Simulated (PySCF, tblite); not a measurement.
# C5H7BOSi: geometry, infrared bands and NMR shifts

Aim: predict the infrared bands and NMR shifts of C5H7BOSi (`BC1=CO[Si@@H]1C#CC`).

Programs: tblite 0.8.0 and PySCF 2.14.0, with density-fitted response routines of our own. Each step states its level of theory. These are calculated values for one molecule in the gas phase, unless marked as measured. Atoms are numbered from 0 throughout.

## Step 1: Starting geometry

15 atoms, charge 0, multiplicity 1; geometry from: force field or distance geometry start.

Bonds of the start (Å): B0–C1 1.56, C1–C2 1.37, C2–O3 1.44, O3–Si4 1.68, Si4–C5 1.82, C5–C6 1.21, C6–C7 1.46, Si4–C1 1.73, B0–H8 1.18, B0–H9 1.19, C2–H10 1.09, Si4–H11 1.47, C7–H12 1.10, C7–H13 1.10, C7–H14 1.11.

## Step 2: Geometry optimisation with GFN2-xTB

The job: settings as JSON, then the geometry in Å.

```
{"job": {"kind": "relax", "xc": "GFN2-xTB", "basis": "xTB"}, "charge": 0, "multiplicity": 1}
B     -2.516100    -1.240000     0.011900
C     -1.909700     0.174700     0.249000
C     -2.172200     1.439100    -0.203700
O     -1.141600     2.155000     0.502700
Si    -0.598700     0.745600     1.229900
C      1.010100     0.238100     0.558700
C      2.085000    -0.096700     0.116900
C      3.388100    -0.506500    -0.410700
H     -2.069200    -2.187800     0.556600
H     -3.447600    -1.359600    -0.715200
H     -2.941500     1.795200    -0.895700
H     -0.816800     0.687100     2.677400
H      3.705800     0.216700    -1.176100
H      4.132000    -0.543200     0.403000
H      3.288100    -1.509900    -0.868900
```

The run is started by

```sh
$ OMP_NUM_THREADS=1 python probes_run.py task.json out
```

This one command runs all jobs of the session in turn.

The program printed:

```text
step      E/eV     max force
  0    -576.32030    6.402
  1    -576.78270    1.418
  2    -576.86695    1.758
  3    -576.92149    2.376
  4    -576.97935    0.884
  5    -577.00451    0.548
  6    -577.02855    0.493
  7    -577.05159    0.451
  8    -577.06848    0.333
  9    -577.08773    0.325
 10    -577.10064    0.323
 11    -577.11065    0.306
 12    -577.11731    0.236
 13    -577.12232    0.250
 14    -577.12648    0.182
 15    -577.13013    0.240
 16    -577.13489    0.267
 17    -577.14196    0.247
 18    -577.14985    0.247
 19    -577.15511    0.206
 20    -577.15776    0.159
 21    -577.15980    0.116
 22    -577.16184    0.127
 23    -577.16379    0.111
 24    -577.16542    0.130
 25    -577.16681    0.121
 26    -577.16805    0.102
 27    -577.16894    0.093
 28    -577.16942    0.054
 29    -577.16977    0.049
 30    -577.17018    0.049
 31    -577.17062    0.067
 32    -577.17092    0.048
 33    -577.17107    0.025
 34    -577.17118    0.028
 35    -577.17135    0.052
 36    -577.17160    0.071
 37    -577.17186    0.065
 38    -577.17208    0.039
 39    -577.17229    0.035
 40    -577.17257    0.059
 41    -577.17296    0.073
 42    -577.17339    0.067
 43    -577.17379    0.048
 44    -577.17421    0.053
 45    -577.17474    0.080
 46    -577.17544    0.083
 47    -577.17624    0.088
 48    -577.17702    0.078
 49    -577.17781    0.076
 50    -577.17877    0.111
 51    -577.17996    0.113
 52    -577.18109    0.071
 53    -577.18190    0.056
 54    -577.18238    0.060
 55    -577.18266    0.061
 56    -577.18299    0.048
 57    -577.18341    0.046
 58    -577.18381    0.043
 59    -577.18406    0.034
 60    -577.18415    0.017
 61    -577.18419    0.017
 62    -577.18423    0.017
 63    -577.18428    0.020
 64    -577.18432    0.017
 65    -577.18436    0.017
 66    -577.18440    0.016
 67    -577.18444    0.020
 68    -577.18449    0.019
 69    -577.18454    0.015
 70    -577.18458    0.017
 71    -577.18462    0.020
 72    -577.18467    0.024
 73    -577.18472    0.018
 74    -577.18476    0.018
 75    -577.18478    0.014
 76    -577.18481    0.015
 77    -577.18483    0.012
 78    -577.18485    0.012
 79    -577.18486    0.011
 80    -577.18488    0.011
 81    -577.18489    0.011
 82    -577.18492    0.017
 83    -577.18493    0.016
 84    -577.18495    0.009
```

Along the way: (not every step is listed)

| step | energy from step 0 (eV) | largest force (eV/Å) |
| --- | --- | --- |
| 0 | 0.0000 | 6.4017 |
| 1 | -0.4624 | 1.4179 |
| 2 | -0.5466 | 1.7583 |
| 3 | -0.6012 | 2.3765 |
| 4 | -0.6590 | 0.8844 |
| 5 | -0.6842 | 0.5485 |
| 6 | -0.7083 | 0.4926 |
| 7 | -0.7313 | 0.4506 |
| 8 | -0.7482 | 0.3332 |
| 15 | -0.8098 | 0.2401 |
| 22 | -0.8415 | 0.1268 |
| 29 | -0.8495 | 0.0494 |
| 36 | -0.8513 | 0.0713 |
| 43 | -0.8535 | 0.0479 |
| 50 | -0.8585 | 0.1115 |
| 57 | -0.8631 | 0.0461 |
| 64 | -0.8640 | 0.0166 |
| 71 | -0.8643 | 0.0200 |
| 78 | -0.8646 | 0.0117 |
| 79 | -0.8646 | 0.0106 |
| 80 | -0.8646 | 0.0110 |
| 81 | -0.8646 | 0.0114 |
| 82 | -0.8646 | 0.0169 |
| 83 | -0.8646 | 0.0162 |
| 84 | -0.8646 | 0.0091 |

Distances of close pairs at the start and the end, largest changes first:

| bond | before (Å) | after (Å) | change (Å) |
| --- | --- | --- | --- |
| C1–Si4 | 1.734 | 1.900 | +0.166 |
| C2–O3 | 1.440 | 1.346 | -0.094 |
| O3–Si4 | 1.676 | 1.752 | +0.076 |
| B0–C1 | 1.557 | 1.511 | -0.046 |
| C6–C7 | 1.464 | 1.443 | -0.021 |
| Si4–C5 | 1.816 | 1.836 | +0.020 |
| C7–H14 | 1.108 | 1.090 | -0.018 |
| B0–H9 | 1.188 | 1.173 | -0.015 |

The next job starts from the end point, and lists it.

## Step 3: Vibrational analysis with GFN2-xTB

The job: settings as JSON, then the geometry in Å.

```
{"job": {"kind": "ir", "xc": "GFN2-xTB", "basis": "xTB"}, "charge": 0, "multiplicity": 1}
B     -2.900368    -1.249243     0.003883
C     -2.042536    -0.033646     0.268547
C     -2.157451     1.249006    -0.162191
O     -1.151574     1.987240     0.342374
Si    -0.509731     0.598732     1.196878
C      1.166733     0.206661     0.560338
C      2.257612    -0.076311     0.131446
C      3.564367    -0.409514    -0.381741
H     -2.655807    -2.274620     0.515632
H     -3.818547    -1.156256    -0.719724
H     -2.878931     1.745831    -0.794270
H     -0.579047     0.907074     2.617200
H      3.872401     0.328923    -1.121313
H      4.290544    -0.423680     0.430504
H      3.537921    -1.392210    -0.851922
```

The program printed:

```text
mode    cm-1     km/mol
  1     -14.2      0.01
  2      54.2      0.47
  3      72.6      0.46
  4     170.7      4.72
  5     193.1      3.94
  6     219.6      2.81
  7     233.2      1.85
  8     253.5      8.02
  9     311.3      0.16
 10     322.0      1.24
 11     390.8     25.74
 12     466.4     78.86
 13     530.5     55.69
 14     556.0     58.97
 15     613.7     35.92
 16     684.0     85.85
 17     706.1    233.18
 18     817.6    179.43
 19     844.8     16.05
 20     860.3      1.57
 21    1012.1     10.26
 22    1013.4      6.22
 23    1099.0    184.49
 24    1117.0      6.05
 25    1135.6     47.23
 26    1196.5    168.60
 27    1268.8     22.93
 28    1379.8      4.07
 29    1442.7      8.57
 30    1443.0      8.28
 31    1554.4    358.43
 32    2319.7    317.28
 33    2322.0    294.84
 34    2606.6    203.87
 35    2636.4    158.57
 36    3007.1     14.00
 37    3008.4     14.09
 38    3013.7     17.53
 39    3055.6     71.70
```

Which atoms move in the most intense modes:

| cm⁻¹ | km/mol | atoms |
| --- | --- | --- |
| 706 | 233.2 | Si4 36 %, B0 17 %, O3 14 %, H11 12 % |
| 818 | 179.4 | H8 36 %, H9 33 %, B0 27 % |
| 1099 | 184.5 | H10 36 %, O3 25 %, C2 25 % |
| 1196 | 168.6 | H10 23 %, H8 20 %, C2 18 %, C1 13 % |
| 1554 | 358.4 | C1 57 %, C2 34 % |
| 2320 | 317.3 | H11 97 % |
| 2322 | 294.8 | C6 53 %, C5 46 % |
| 2607 | 203.9 | H9 68 %, H8 27 % |

## Step 4: Shielding tensors: PBE0/pcSseg-1

Same as in step 3 but for these lines:

```diff
@@ -1,2 +1,2 @@
-{"job": {"kind": "ir", "xc": "GFN2-xTB", "basis": "xTB"}, "charge": 0, "multiplicity": 1}
+{"job": {"kind": "nmr", "xc": "PBE0", "basis": "pcSseg-1"}, "charge": 0, "multiplicity": 1}
 B     -2.900368    -1.249243     0.003883
```

Level: GIAO PBE0/pcSseg-1 NMR shielding, non-relativistic, gas phase.

The program printed:

```text
coarse grid: 13568 points
cycle   1  E = -583.5366549570  dE =  1.143e+00  |g| = 7.487e-01  |ddm| = 3.858e+00
cycle   2  E = -583.4293646774  dE =  1.073e-01  |g| = 1.071e+00  |ddm| = 1.509e+00
cycle   3  E = -583.6520498439  dE = -2.227e-01  |g| = 1.793e-01  |ddm| = 9.421e-01
cycle   4  E = -583.6584434624  dE = -6.394e-03  |g| = 6.960e-02  |ddm| = 2.140e-01
cycle   5  E = -583.6595116863  dE = -1.068e-03  |g| = 2.639e-02  |ddm| = 6.948e-02
cycle   6  E = -583.6596744008  dE = -1.627e-04  |g| = 6.162e-03  |ddm| = 2.601e-02
cycle   7  E = -583.6596804912  dE = -6.090e-06  |g| = 3.487e-03  |ddm| = 6.750e-03
cycle   8  E = -583.6596835324  dE = -3.041e-06  |g| = 5.582e-04  |ddm| = 3.060e-03
final grid: 127992 points
cycle   9  E = -583.7167639352  dE = -2.520e-05  |g| = 1.009e-02  |ddm| = 4.128e-02
cycle  10  E = -583.7167248889  dE =  3.905e-05  |g| = 1.730e-02  |ddm| = 2.095e-02
cycle  11  E = -583.7167838817  dE = -5.899e-05  |g| = 2.519e-03  |ddm| = 1.441e-02
cycle  12  E = -583.7167853657  dE = -1.484e-06  |g| = 4.319e-04  |ddm| = 2.405e-03
cycle  13  E = -583.7167854028  dE = -3.705e-08  |g| = 1.936e-04  |ddm| = 4.592e-04
cycle  14  E = -583.7167854112  dE = -8.395e-09  |g| = 7.553e-05  |ddm| = 1.795e-04
cycle  15  E = -583.7167854126  dE = -1.405e-09  |g| = 2.195e-05  |ddm| = 7.811e-05
cycle  16  E = -583.7167854127  dE = -1.198e-10  |g| = 3.847e-06  |ddm| = 1.950e-05
converged SCF energy = -583.7167854127

GIAO shielding tensors (ppm)
atom      isotropic    diamagn.    paramagn.     s11        s22        s33       span
  0 B       40.692     194.123    -153.431    -11.546     -3.137    136.758    148.304
  1 C       51.284     258.429    -207.146    -36.655     56.545    133.962    170.617
  2 C      -11.652     256.707    -268.359   -118.729     -0.480     84.253    202.982
  3 O      106.515     399.986    -293.472    -18.927     74.403    264.068    282.996
  4 Si     344.057     881.669    -537.612    280.432    343.911    407.829    127.397
  5 C      104.378     256.638    -152.260     19.342     23.980    269.811    250.468
  6 C       67.245     274.933    -207.688    -27.560    -22.054    251.350    278.910
  7 C      180.857     251.649     -70.792    172.289    172.641    197.641     25.352
  8 H       25.546      31.060      -5.514     20.274     27.836     28.527      8.253
  9 H       25.272      29.861      -4.589     19.979     27.531     28.307      8.327
 10 H       23.335      30.839      -7.504     22.200     23.117     24.688      2.488
 11 H       25.891      28.640      -2.750     23.057     24.219     30.397      7.339
 12 H       29.511      28.262       1.249     24.582     27.758     36.191     11.609
 13 H       29.512      25.576       3.935     24.643     27.705     36.187     11.545
 14 H       29.520      29.545      -0.025     24.600     27.856     36.105     11.505
```

Run time: 46 s. Hardware: 1 thread of Arm Neoverse N1, shared host; peak memory 0.8 GiB.

Shifts follow as δ = σ(reference) − σ, with reference shieldings (ppm) from runs at the same level and on the same kind of geometry: ¹H TMS 31.72, ¹³C TMS 186.9, ²⁹Si TMS 349.2, ¹⁷O H2O 336.1, ¹¹B BF3·OEt2 100.1. The references are single molecules in the gas phase, so shifts against H2O, NH3, PH3, H3PO4 or CFCl3 are not on the usual liquid scales and can be off by tens of ppm. Atoms listed in one row are averaged.

| atoms | environment | σ (ppm) | δ (ppm) | δ scaled to CDCl3 |
| --- | --- | --- | --- | --- |
| C2 | alkene carbon bearing oxygen | -11.7 | 198.6 | 191.9 |
| C1 | β carbon of an enol-ether or enamine type C=C | 51.3 | 135.6 | 130.5 |
| C6 | alkyne carbon | 67.2 | 119.7 | 114.9 |
| C5 | alkyne carbon | 104.4 | 82.5 | 78.7 |
| C7 | propargylic methyl carbon | 180.9 | 6.1 | 4.0 |
| H10 | hydrogen on an alkene carbon bearing oxygen | 23.34 | 8.38 | 8.01 |
| H8, H9 | hydrogen on a boron bonded to C | 25.41 | 6.31 | – |
| H11 | hydrogen on a silicon bonded to 2 C, O, in a 4-membered ring | 25.89 | 5.83 | – |
| H12, H13, H14 | hydrogen on a propargylic methyl carbon | 29.51 | 2.20 | 2.18 |
| B0 | boron bonded to C, 2 H | 40.7 | 59.4 | – |
| O3 | oxygen bonded to C, Si, in a 4-membered ring | 106.5 | 229.6 | – |
| Si4 | silicon bonded to 2 C, O, H, in a 4-membered ring | 344.1 | 5.1 | – |

The scaled column applies a straight-line fit of computed shieldings to shifts measured in CDCl3 (root-mean-square error 0.16 ppm for H, 1.9 ppm for C).

Charges from the same density, by scheme (e):

| atoms | Mulliken | IAO | Hirshfeld | ESP fit |
| --- | --- | --- | --- | --- |
| B0 | 0.20 | -0.05 | 0.08 | 0.25 |
| C1 | -0.66 | -0.47 | -0.22 | -0.52 |
| C2 | 0.28 | 0.17 | 0.09 | 0.25 |
| O3 | -0.53 | -0.57 | -0.21 | -0.44 |
| Si4 | 0.94 | 1.12 | 0.45 | 0.87 |
| C5 | -0.44 | -0.40 | -0.19 | -0.51 |
| C6 | -0.07 | 0.04 | 0.00 | 0.27 |
| C7 | -0.16 | -0.44 | -0.09 | -0.56 |

Mayer bond orders: B0–C1 1.15, C1–C2 1.55, C2–O3 1.08, O3–Si4 0.80, Si4–C5 1.05, C5–C6 2.44, C6–C7 1.18, Si4–C1 0.92.

Ring of atoms C1, C2, O3, Si4: NICS(0) 1.0, NICS(1) -1.2, NICS(1)zz 3.2 ppm (means of both faces).

## Step 5: Results

| quantity | value |
| --- | --- |
| strongest single infrared mode (GFN2-xTB) | 1554 cm⁻¹, 358 km/mol |
| zero-point energy (GFN2-xTB) | 62.8 kcal/mol |
| ¹³C shifts against TMS (PBE0/pcSseg-1) | 198.6, 135.6, 119.7, 82.5, 6.1 ppm |
| ¹H shifts against TMS (PBE0/pcSseg-1, means over atoms taken as alike) | 8.38, 6.31, 5.83, 2.20 ppm |
| ¹¹B shifts against BF3·OEt2 (PBE0/pcSseg-1) | 59.4 ppm |
| ¹⁷O shifts against H2O (PBE0/pcSseg-1) | 229.6 ppm |
| ²⁹Si shifts against TMS (PBE0/pcSseg-1) | 5.1 ppm |

In words: Relaxing lowered the energy by 0.865 eV in 84 steps; the close pair that moved most is C1–Si4, from 1.734 to 1.900 Å. The lowest mode is slightly imaginary (14i cm⁻¹), a soft motion within the noise of the Hessian, so the minimum is not strictly shown. The strongest single mode, at 1554 cm⁻¹, moves mainly C1 and C2. GFN2-xTB is a fitted tight-binding method: band positions and strengths are rough. Its intensities can rank the bands wrongly. The most deshielded carbon is C2 (alkene carbon bearing oxygen), at 198.6 ppm: an sp2 carbon further deshielded by the attached heteroatom.
